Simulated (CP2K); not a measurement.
# CHClFGeN (SMILES N#[C][GeH]([F])[Cl]): AM1

What is the vertical singlet–triplet gap of CHClFGeN at AM1? 

Program for the calculation: CP2K 2026.2.

11 further runs of the same task are left out: 7 that didn't finish, 4 set aside as unsound or not needed. Runs told in other sessions of the task aren't counted.

## Step 1: The system as given

CHClFGeN has 6 atoms, charge 0, and is taken as a singlet. SMILES: `N#[C][GeH]([F])[Cl]`. The shape is that of a PBE0-D4/def2-TZVP optimisation.

Bond lengths: N1–C2 1.151 Å, C2–Ge3 1.913 Å, Ge3–F4 1.718 Å, Ge3–Cl5 2.113 Å, Ge3–H6 1.520 Å. Angles: N1–C2–Ge3 178.0°, C2–Ge3–F4 105.5°, C2–Ge3–Cl5 108.2°, F4–Ge3–Cl5 107.8°, C2–Ge3–H6 113.0°, F4–Ge3–H6 109.5°, Cl5–Ge3–H6 112.5°.

## Step 2: A single-point energy at AM1

Input file calc.inp:

```
&GLOBAL
 PROJECT calc
 RUN_TYPE ENERGY
 PRINT_LEVEL MEDIUM
&END GLOBAL
&FORCE_EVAL
 METHOD QS
 &DFT
  CHARGE 0
  MULTIPLICITY 1
  &QS
   METHOD AM1
   EPS_DEFAULT 1.0E-10
   &SE
    &COULOMB
     CUTOFF [angstrom] 50
     RC_RANGE [angstrom] 0
    &END COULOMB
    &EXCHANGE
     CUTOFF [angstrom] 50
     RC_RANGE [angstrom] 0
    &END EXCHANGE
   &END SE
  &END QS
  &POISSON
   PERIODIC NONE
   POISSON_SOLVER ANALYTIC
  &END POISSON
  &SCF
   SCF_GUESS ATOMIC
   EPS_SCF 1.0E-07
   MAX_SCF 150
   ADDED_MOS 8
   &DIAGONALIZATION
    ALGORITHM STANDARD
   &END DIAGONALIZATION
   &MIXING
    METHOD DIRECT_P_MIXING
    ALPHA 0.4
   &END MIXING
  &END SCF
  &PRINT
   &MOMENTS
    PERIODIC F
    REFERENCE COM
    MAX_MOMENT 1
   &END MOMENTS
   &MO ON
    ENERGIES T
    OCCUPATION_NUMBERS T
    NDIGITS 6
    &EACH
     QS_SCF 0
    &END EACH
    ADD_LAST NUMERIC
   &END MO
   &HIRSHFELD OFF
   &END HIRSHFELD
  &END PRINT
 &END DFT
 &SUBSYS
  &CELL
   ABC [angstrom] 12.9 14 12.9
   PERIODIC NONE
  &END CELL
  &COORD
   UNIT bohr
   N     -1.9594570    -4.3595982     0.0580146
   C     -1.0280110    -2.3948499     0.0757780
   Ge     0.4480541     0.9031001     0.2035235
   F      3.5829207     0.4796125    -0.5226982
   Cl    -1.1859921     3.1144576    -2.6907810
   H      0.2216649     2.1361464     2.7888578
  &END COORD
  &TOPOLOGY
   &CENTER_COORDINATES
   &END CENTER_COORDINATES
  &END TOPOLOGY
 &END SUBSYS
&END FORCE_EVAL
```

Run with:

```sh
$ OMP_NUM_THREADS=1 cp2k.psmp -i calc.inp -o calc.out
```

The log of the run:

```text
CP2K| version string:                                       CP2K version 2026.2
[...]
 GLOBAL| Method name                                                        CP2K
[...]
 GLOBAL| Run type                                                         ENERGY
[...]
 *** WARNING in qs_environment.F:2210 :: More added MOs requested than     ***
 *** available. The full set of unoccupied MOs will be used. Use           ***
 *** 'ADDED_MOS -1' to always use all available MOs and to get rid of this ***
[...]
                             - Atoms:                                          6
[...]
                             - Spherical basis functions:                     21
[...]
 Number of electrons:                                                         28
[...]
     1 P_Mix/Diag. 0.40E+00    0.0     0.94117975       -42.7536026394 -4.28E+01
[...]
    19 DIIS/Diag.  0.64E-07    0.0     0.00000007       -47.4646714604 -1.63E-13
  *** SCF run converged in    19 steps ***
  Core-core repulsion energy [eV]:                           1596.89550650775004
  Core Hamiltonian energy [eV]:                             -2141.08949748026544
  Two-electron integral energy [eV]:                        -1494.77080752500592
  Electronic energy [eV]:                                   -2888.47490124276828
  Total energy [eV]:                                        -1291.57939473501824
  Atomic reference energy [eV]:                              1288.34481012563265
  Heat of formation [kcal/mol]:                               -74.59129901091478
[...]
 SE_DIPOLE| Moment [Debye]         -0.28245983      -1.45945617      -2.24595084
 SE_DIPOLE| Derivative [a.u.]       0.00000000       0.00000000       0.00000000
 ENERGY| Total FORCE_EVAL ( QS ) energy [hartree]            -47.464671460427240
[...]
```

It took 0.28 s on 1 thread of Arm Neoverse V1, shared host.

## Step 3: The triplet, same level

Input file gas.inp:

```
&GLOBAL
  PROJECT gas
  RUN_TYPE ENERGY
  PRINT_LEVEL MEDIUM
&END
&FORCE_EVAL
  METHOD Quickstep
  &DFT
    MULTIPLICITY 3
    SPIN_POLARIZED T
    &QS
      METHOD AM1
      EPS_DEFAULT 1.0E-10
      &SE
        &COULOMB
          CUTOFF [angstrom] 50
          RC_RANGE [angstrom] 0
        &END
        &EXCHANGE
          CUTOFF [angstrom] 50
          RC_RANGE [angstrom] 0
        &END
      &END
    &END
    &POISSON
      PERIODIC NONE
      POISSON_SOLVER ANALYTIC
    &END
    &SCF
      SCF_GUESS ATOMIC
      EPS_SCF 1.0E-07
      MAX_SCF 40
      &OT
        MINIMIZER CG
        PRECONDITIONER FULL_SINGLE_INVERSE
      &END
      &OUTER_SCF
        EPS_SCF 1.0E-07
        MAX_SCF 10
      &END
    &END
    &PRINT
      &MOMENTS
        PERIODIC F
        REFERENCE COM
        MAX_MOMENT 1
      &END
      &MO_CUBES
        NLUMO 3
        NHOMO -1
        WRITE_CUBE F
      &END
      &HIRSHFELD OFF
      &END
    &END
  &END
  &SUBSYS
    &CELL
      ABC 12.9 14 12.9
      PERIODIC NONE
    &END
    &COORD
      UNIT bohr
      N     -1.9594570    -4.3595982     0.0580146
      C     -1.0280110    -2.3948499     0.0757780
      Ge     0.4480541     0.9031001     0.2035235
      F      3.5829207     0.4796125    -0.5226982
      Cl    -1.1859921     3.1144576    -2.6907810
      H      0.2216649     2.1361464     2.7888578
    &END
    &TOPOLOGY
      &CENTER_COORDINATES
      &END
    &END
  &END
&END
```

Run with:

```sh
$ OMP_NUM_THREADS=1 cp2k.psmp gas.inp > gas.out
```

The log of the run:

```text
CP2K| version string:                                       CP2K version 2026.2
[...]
 GLOBAL| Method name                                                        CP2K
[...]
 GLOBAL| Run type                                                         ENERGY
[...]
                             - Atoms:                                          6
[...]
                             - Spherical basis functions:                     21
[...]
 Number of electrons:                                                         15
[...]
     1 OT CG       0.80E-01    0.0     0.19322464       -42.5480917374 -4.25E+01
[...]
    17 OT CG       0.48E+00    0.0     0.00000007       -47.3348039608 -1.66E-12
  *** SCF run converged in    17 steps ***
  Core-core repulsion energy [eV]:                           1596.89550650775004
  Core Hamiltonian energy [eV]:                             -2109.16755605820708
  Two-electron integral energy [eV]:                        -1551.54694160292524
  Electronic energy [eV]:                                   -2884.94102685966982
  Total energy [eV]:                                        -1288.04552035191955
  Atomic reference energy [eV]:                              1288.34481012563265
  Heat of formation [kcal/mol]:                                 6.90178668913367
[...]
 SE_DIPOLE| Moment [Debye]          1.37044214      -3.99523066       0.51309191
 SE_DIPOLE| Derivative [a.u.]       0.00000000       0.00000000       0.00000000
 *** WARNING in qs_scf_post_se.F:140 :: Printing of MO cube files not ***
 *** implemented for Semi-Empirical method.                           ***
 ENERGY| Total FORCE_EVAL ( QS ) energy [hartree]            -47.334803960790794
[...]
```

It took 2.1 s on 1 thread of Arm Neoverse V1, shared host.

## Step 4: Outcome

Level: AM1.

```
                                        quantity           value
                           singlet: total energy    -47.46467 Eh
                          singlet: dipole moment          2.69 D
                            singlet: HOMO energy       -12.45 eV
                            singlet: LUMO energy        -1.28 eV
                          singlet: HOMO–LUMO gap        11.16 eV
                      singlet: heat of formation  -74.6 kcal/mol
                           triplet: total energy    -47.33480 Eh
                          triplet: dipole moment          4.25 D
                      triplet: heat of formation    6.9 kcal/mol
vertical energy of the triplet above the singlet        3.534 eV
```

At this shape the triplet lies 3.53 eV (341 kJ/mol) above the singlet.
